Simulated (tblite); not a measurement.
# CH9Ge2OSi: the cost of one run

Programs: tblite 0.8.0 and PySCF 2.14.0. All values are calculated, for the isolated system unless a continuum is named. Atoms count from 0, parts from 1.

## 1. Starting point

14 atoms, charge 0, multiplicity 2; geometry: distance geometry start.

## 2. Geometry optimisation with GFN2-xTB

Job settings and geometry (Å):

```
{"job": {"kind": "relax", "xc": "GFN2-xTB", "basis": "xTB"}, "charge": 0, "multiplicity": 2}
Si    -0.531026    -1.197387    -0.722824
C     -2.261734    -0.611771    -0.423405
Ge     0.000934    -3.242470     0.275719
O      0.718750     0.042717    -0.648686
Ge     1.212449     1.012924     0.853804
H     -2.275807     0.077451     0.333595
H     -2.607220    -0.184225    -1.318527
H     -2.878711    -1.428367    -0.184700
H     -1.149985    -4.198146     0.104375
H      0.298737    -3.040828     1.721001
H      1.247158    -3.792013    -0.405163
H      1.404523     0.079919     2.015753
H      0.119125     2.000097     1.200450
H      2.494386     1.754672     0.563386
```

With the program's defaults for keys left out, this is: GFN2-xTB geometry optimisation, gas phase.

Run with:

```bash
$ OMP_NUM_THREADS=1 python cluster_run.py task.json out
```

One launch serves the whole session: the jobs run in the order shown.

**Question.** How long does this first job take on 1 thread of Arm Neoverse V1, shared host?

About 2.9 s.
